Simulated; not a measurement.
# Al(H2S)F3 (AlH2SF3): geometry optimisation

Aim: relax Al(H2S)F3 (AlH2SF3) at this level.

Program: an electronic-structure code. Level of theory: RKS PBE-D4/def2-SVP. These are calculated values, not measurements.

### Step 1. Where the work starts

7 atoms, charge 0, spin multiplicity 1.

Atoms are counted from 1 here; the program's logs count them from 0.

Bond lengths: Al1–S2 2.504 Å, Al1–F5 1.673 Å, Al1–F6 1.677 Å, Al1–F7 1.673 Å, S2–H3 1.365 Å, S2–H4 1.365 Å. Angles: S2–Al1–F5 99.2°, S2–Al1–F6 96.8°, S2–Al1–F7 99.1°, F5–Al1–F6 117.1°, F5–Al1–F7 119.6°, F6–Al1–F7 117.0°, Al1–S2–H3 93.7°, Al1–S2–H4 93.7°, H3–S2–H4 92.0°.

Coordinates:

```mol
AlF3H2S
  3D, bonds by distance, orders not assigned

  7  6  0  0  0  0  0  0  0  0999 V2000
    0.1363   -0.2333   -0.9964 Al  0  0
    0.1513   -0.2514    1.5080 S   0  0
    0.5169    1.0602    1.6031 H   0  0
   -1.1740    0.0605    1.6061 H   0  0
    1.7857   -0.1983   -1.2742 F   0  0
   -0.6991    1.2089   -1.1793 F   0  0
   -0.7172   -1.6465   -1.2673 F   0  0
  1  2  8  0
  1  5  8  0
  1  6  8  0
  1  7  8  0
  2  3  8  0
  2  4  8  0
M  END
```

### Step 2. Relaxation

input.yaml

```yaml
crystal:
  periodic: [false, false, false]
  atoms:
    - { symbol: Al, position_ang: [0.136317, -0.233335, -0.996366] }
    - { symbol: S, position_ang: [0.151255, -0.251413, 1.507968] }
    - { symbol: H, position_ang: [0.516933, 1.060211, 1.603079] }
    - { symbol: H, position_ang: [-1.17396, 0.060473, 1.606083] }
    - { symbol: F, position_ang: [1.785687, -0.198289, -1.274231] }
    - { symbol: F, position_ang: [-0.699055, 1.208895, -1.179256] }
    - { symbol: F, position_ang: [-0.717178, -1.646542, -1.267287] }
basis:
  gaussian: { orbitals: def2-SVP }
hamiltonian:
  xc: pbe
  dispersion: d4
output:
  forces: true
relax:
  f_tol: 0.003
  max_steps: 120
```

On the command line:

```sh
dft run input.yaml --threads 1 --pin off --max-ram 2560MiB --backend cpu --events-out ev --progress --plain --runs-dir out
```

The program printed:

```text
Warning: RAYON_NUM_THREADS=1 ignored (pool sized by the plan → 1); use --threads N
The last accepted step is kept in <dir> (removed where the run ends without a failure and the disk answers)
Engine: dft, aarch64-unknown-linux-gnu
Functional definition: PBE
  parameter kappa = 0.804
  parameter beta = 0.06672455060314922
  exchange = pbe_x(kappa = kappa, mu = beta*pi^2/3)
  correlation = pbe_c(beta = beta)
958 factors; their error is unknown
mean field evaluation 1: about -25587.7636 eV, gradient 6.3e1 eV
mean field evaluation 2: about -25565.2479 eV, gradient 1.4e2 eV
mean field evaluation 4: about -25593.8094 eV, gradient 2.8e0 eV
mean field evaluation 8: about -25593.7691 eV, gradient 9.8e-2 eV
mean field evaluation 16: about -25593.7691 eV, gradient 2.8e-5 eV
mean field -25593.76909894 eV, -940.5536663064 hartree, gradient 2.8e-5 eV, S^2 0.000000; 0 other end points of the search recorded, 0 dependent functions left out
the calculation of the forces begins
reference -25593.76913939 eV, -940.5536677928 hartree; 29, 29 occupied and 59, 59 virtual orbitals, 958 factors
relax step   1: F+E_penalty+E_count = -25593.90630029 eV  Δ(F+E_penalty+E_count) = +0.000e0 eV  max|allowed force component| = 1.830e-2 eV/Å  Δτ_max = 0.0000 Å  (25 SCF iters, accepted)
these checks for a lower state are left out or cut short: starts, cluster_reference, orbital_swaps, neighbouring_geometries, increment
958 factors; their error is unknown
mean field -25593.76912996 eV, -940.5536674462 hartree, gradient 8.9e-6 eV, S^2 0.000000; 0 other end points of the search recorded, 0 dependent functions left out
the calculation of the forces begins
reference -25593.76917039 eV, -940.5536689320 hartree; 29, 29 occupied and 59, 59 virtual orbitals, 958 factors
relax step   2: F+E_penalty+E_count = -25593.90636961 eV  Δ(F+E_penalty+E_count) = -6.932e-5 eV  max|allowed force component| = 1.299e-2 eV/Å  Δτ_max = 0.0034 Å  (21 SCF iters, accepted)
these checks for a lower state are left out or cut short: starts, cluster_reference, orbital_swaps, neighbouring_geometries, increment
958 factors; their error is unknown
mean field -25593.76917985 eV, -940.5536692798 hartree, gradient 5.3e-5 eV, S^2 0.000000; 0 other end points of the search recorded, 0 dependent functions left out
the calculation of the forces begins
reference -25593.76922027 eV, -940.5536707652 hartree; 29, 29 occupied and 59, 59 virtual orbitals, 958 factors
relax step   3: F+E_penalty+E_count = -25593.90644291 eV  Δ(F+E_penalty+E_count) = -7.329e-5 eV  max|allowed force component| = 7.622e-3 eV/Å  Δτ_max = 0.0086 Å  (25 SCF iters, accepted)
[... from here on, the SCF cycles and remarks between the steps are left out ...]
relax step   4: F+E_penalty+E_count = -25593.90637332 eV  Δ(F+E_penalty+E_count) = +6.959e-5 eV  max|allowed force component| = 4.178e-2 eV/Å  Δτ_max = 0.0101 Å  (25 SCF iters, rejected (line search))
relax step   5: F+E_penalty+E_count = -25593.90645565 eV  Δ(F+E_penalty+E_count) = -1.275e-5 eV  max|allowed force component| = 8.713e-3 eV/Å  Δτ_max = 0.0050 Å  (21 SCF iters, accepted)
relax step   6: F+E_penalty+E_count = -25593.90647564 eV  Δ(F+E_penalty+E_count) = -1.998e-5 eV  max|allowed force component| = 1.666e-3 eV/Å  Δτ_max = 0.0071 Å  (25 SCF iters, accepted)
relax step   7: F+E_penalty+E_count = -25593.90653025 eV  Δ(F+E_penalty+E_count) = -5.461e-5 eV  max|allowed force component| = 2.064e-2 eV/Å  Δτ_max = 0.0297 Å  (23 SCF iters, accepted)
relax step   8: F+E_penalty+E_count = -25593.90582779 eV  Δ(F+E_penalty+E_count) = +7.025e-4 eV  max|allowed force component| = 1.728e-1 eV/Å  Δτ_max = 0.0847 Å  (24 SCF iters, rejected (line search))
relax step   9: F+E_penalty+E_count = -25593.90651819 eV  Δ(F+E_penalty+E_count) = +1.205e-5 eV  max|allowed force component| = 1.772e-2 eV/Å  Δτ_max = 0.0083 Å  (25 SCF iters, rejected (line search))
relax step  10: F+E_penalty+E_count = -25593.90658953 eV  Δ(F+E_penalty+E_count) = -5.928e-5 eV  max|allowed force component| = 7.772e-3 eV/Å  Δτ_max = 0.0040 Å  (21 SCF iters, accepted)
relax step  11: F+E_penalty+E_count = -25593.90694851 eV  Δ(F+E_penalty+E_count) = -3.590e-4 eV  max|allowed force component| = 7.074e-2 eV/Å  Δτ_max = 0.0647 Å  (23 SCF iters, accepted)
relax step  12: F+E_penalty+E_count = -25593.90692027 eV  Δ(F+E_penalty+E_count) = +2.824e-5 eV  max|allowed force component| = 1.795e-1 eV/Å  Δτ_max = 0.0660 Å  (23 SCF iters, rejected (line search))
relax step  13: F+E_penalty+E_count = -25593.90744676 eV  Δ(F+E_penalty+E_count) = -4.983e-4 eV  max|allowed force component| = 5.501e-2 eV/Å  Δτ_max = 0.0319 Å  (23 SCF iters, accepted)
relax step  14: F+E_penalty+E_count = -25593.90848105 eV  Δ(F+E_penalty+E_count) = -1.034e-3 eV  max|allowed force component| = 1.028e-1 eV/Å  Δτ_max = 0.0746 Å  (23 SCF iters, accepted)
relax step  15: F+E_penalty+E_count = -25593.90768174 eV  Δ(F+E_penalty+E_count) = +7.993e-4 eV  max|allowed force component| = 3.074e-1 eV/Å  Δτ_max = 0.1095 Å  (24 SCF iters, rejected (line search))
relax step  16: F+E_penalty+E_count = -25593.91022579 eV  Δ(F+E_penalty+E_count) = -1.745e-3 eV  max|allowed force component| = 4.840e-2 eV/Å  Δτ_max = 0.0547 Å  (23 SCF iters, accepted)
relax step  17: F+E_penalty+E_count = -25593.91165473 eV  Δ(F+E_penalty+E_count) = -1.429e-3 eV  max|allowed force component| = 4.182e-2 eV/Å  Δτ_max = 0.0536 Å  (23 SCF iters, accepted)
relax step  18: F+E_penalty+E_count = -25593.91327418 eV  Δ(F+E_penalty+E_count) = -1.619e-3 eV  max|allowed force component| = 1.681e-1 eV/Å  Δτ_max = 0.0823 Å  (24 SCF iters, accepted)
relax step  19: F+E_penalty+E_count = -25593.91161077 eV  Δ(F+E_penalty+E_count) = +1.663e-3 eV  max|allowed force component| = 3.733e-1 eV/Å  Δτ_max = 0.1234 Å  (28 SCF iters, rejected (line search))
relax step  20: F+E_penalty+E_count = -25593.91685829 eV  Δ(F+E_penalty+E_count) = -3.584e-3 eV  max|allowed force component| = 6.078e-2 eV/Å  Δτ_max = 0.0617 Å  (24 SCF iters, accepted)
relax step  21: F+E_penalty+E_count = -25593.91931084 eV  Δ(F+E_penalty+E_count) = -2.453e-3 eV  max|allowed force component| = 6.221e-2 eV/Å  Δτ_max = 0.0615 Å  (23 SCF iters, accepted)
relax step  22: F+E_penalty+E_count = -25593.92185987 eV  Δ(F+E_penalty+E_count) = -2.549e-3 eV  max|allowed force component| = 1.481e-1 eV/Å  Δτ_max = 0.0932 Å  (25 SCF iters, accepted)
relax step  23: F+E_penalty+E_count = -25593.92027126 eV  Δ(F+E_penalty+E_count) = +1.589e-3 eV  max|allowed force component| = 3.926e-1 eV/Å  Δτ_max = 0.1162 Å  (24 SCF iters, rejected (line search))
relax step  24: F+E_penalty+E_count = -25593.92489178 eV  Δ(F+E_penalty+E_count) = -3.032e-3 eV  max|allowed force component| = 4.196e-2 eV/Å  Δτ_max = 0.0581 Å  (23 SCF iters, accepted)
relax step  25: F+E_penalty+E_count = -25593.92694101 eV  Δ(F+E_penalty+E_count) = -2.049e-3 eV  max|allowed force component| = 9.310e-3 eV/Å  Δτ_max = 0.0712 Å  (23 SCF iters, accepted)
relax step  26: F+E_penalty+E_count = -25593.92683676 eV  Δ(F+E_penalty+E_count) = +1.043e-4 eV  max|allowed force component| = 2.362e-1 eV/Å  Δτ_max = 0.1058 Å  (25 SCF iters, rejected (line search))
relax step  27: F+E_penalty+E_count = -25593.92745843 eV  Δ(F+E_penalty+E_count) = -5.174e-4 eV  max|allowed force component| = 8.087e-2 eV/Å  Δτ_max = 0.0529 Å  (23 SCF iters, accepted)
relax step  28: F+E_penalty+E_count = -25593.92830448 eV  Δ(F+E_penalty+E_count) = -8.461e-4 eV  max|allowed force component| = 8.346e-2 eV/Å  Δτ_max = 0.0527 Å  (23 SCF iters, accepted)
relax step  29: F+E_penalty+E_count = -25593.92848213 eV  Δ(F+E_penalty+E_count) = -1.777e-4 eV  max|allowed force component| = 3.498e-2 eV/Å  Δτ_max = 0.0116 Å  (24 SCF iters, accepted)
relax step  30: F+E_penalty+E_count = -25593.92860934 eV  Δ(F+E_penalty+E_count) = -1.272e-4 eV  max|allowed force component| = 2.164e-3 eV/Å  Δτ_max = 0.0122 Å  (24 SCF iters, accepted)
relax step  31: F+E_penalty+E_count = -25593.92863783 eV  Δ(F+E_penalty+E_count) = -2.848e-5 eV  max|allowed force component| = 3.237e-3 eV/Å  Δτ_max = 0.0139 Å  (24 SCF iters, accepted)
these checks for a lower state are left out or cut short: starts, cluster_reference, orbital_swaps, neighbouring_geometries, increment
958 factors; their error is unknown
mean field -25593.79090180 eV, -940.5544675464 hartree, gradient 2.0e-5 eV, S^2 0.000000; 0 other end points of the search recorded, 0 dependent functions left out
the calculation of the forces begins
reference -25593.79094196 eV, -940.5544690225 hartree; 29, 29 occupied and 59, 59 virtual orbitals, 958 factors
relax step  32: F+E_penalty+E_count = -25593.92864087 eV  Δ(F+E_penalty+E_count) = -3.042e-6 eV  max|allowed force component| = 1.702e-3 eV/Å  Δτ_max = 0.0050 Å  (20 SCF iters, accepted)
958 factors; their error is unknown
mean field evaluation 192: about -25593.7909 eV, gradient 1.2e-3 eV
mean field -25593.79090180 eV, -940.5544675464 hartree, gradient 2.0e-5 eV, S^2 0.000000; 1 other end points of the search recorded, 0 dependent functions left out
the calculation of the forces begins
reference -25593.79094196 eV, -940.5544690225 hartree; 29, 29 occupied and 59, 59 virtual orbitals, 958 factors
Total energy: -25593.92868103 eV, -940.5595308401 hartree
Atom 0 at     0.227137    -0.147310    -0.962145 Å, force     0.001702     0.001130    -0.000792 eV/Å
Atom 1 at     0.355698     0.044034     1.538549 Å, force    -0.000106    -0.000050     0.000892 eV/Å
Atom 2 at    -0.302417     1.236259     1.437820 Å, force     0.000013    -0.000810    -0.000176 eV/Å
Atom 3 at    -0.808598    -0.665888     1.609711 Å, force     0.000276     0.000597    -0.000036 eV/Å
Atom 4 at     1.763643    -0.597334    -1.441968 Å, force    -0.000927    -0.000193     0.000383 eV/Å
Atom 5 at    -0.252869     1.441497    -1.214603 Å, force    -0.000568    -0.000679    -0.000131 eV/Å
Atom 6 at    -0.982595    -1.311257    -0.967374 Å, force    -0.000390     0.000007    -0.000141 eV/Å
Dipole moment:    -0.206030     0.137559     0.920298 e Å
```

Wall time 71 s (1 thread of Arm Neoverse V2, shared host); peak memory 0.12 GiB.

The steps of the relaxation: (the energy doesn't fall at every step)

```csv
step,energy from step 1 (eV),largest force component (eV/Å)
1,0.0000,0.0183
2,-0.0001,0.0130
3,-0.0001,0.0076
4,-0.0001,0.0418
5,-0.0002,0.0087
6,-0.0002,0.0017
7,-0.0002,0.0206
8,0.0005,0.1728
9,-0.0002,0.0177
10,-0.0003,0.0078
11,-0.0006,0.0707
12,-0.0006,0.1795
13,-0.0011,0.0550
14,-0.0022,0.1028
15,-0.0014,0.3074
16,-0.0039,0.0484
17,-0.0054,0.0418
18,-0.0070,0.1681
19,-0.0053,0.3733
20,-0.0106,0.0608
21,-0.0130,0.0622
22,-0.0156,0.1481
23,-0.0140,0.3926
24,-0.0186,0.0420
25,-0.0206,0.0093
26,-0.0205,0.2362
27,-0.0212,0.0809
28,-0.0220,0.0835
29,-0.0222,0.0350
30,-0.0223,0.0022
31,-0.0223,0.0032
32,-0.0223,0.0017
```

Bond lengths before and after, largest changes first:

```csv
bond,before (Å),after (Å),change (Å)
Al1–S2,2.504,2.511,+0.007
Al1–F7,1.673,1.679,+0.006
Al1–F6,1.677,1.679,+0.002
Al1–F5,1.673,1.671,-0.002
S2–H4,1.365,1.366,+0.001
S2–H3,1.365,1.366,+0.001
```

### Step 3. What came out

```
             quantity      value
        energy gained  0.0223 eV
root mean square move    0.567 Å
        dipole moment     4.58 D
```

**Reading.** Bond lengths: Al1–S2 2.511 Å, Al1–F5 1.671 Å, Al1–F6 1.679 Å, Al1–F7 1.679 Å, S2–H3 1.366 Å, S2–H4 1.366 Å. Angles: S2–Al1–F5 105.0°, S2–Al1–F6 95.3°, S2–Al1–F7 95.3°, F5–Al1–F6 118.3°, F5–Al1–F7 118.4°, F6–Al1–F7 116.7°, Al1–S2–H3 88.2°, Al1–S2–H4 88.2°, H3–S2–H4 92.7°. No frequencies were computed here.
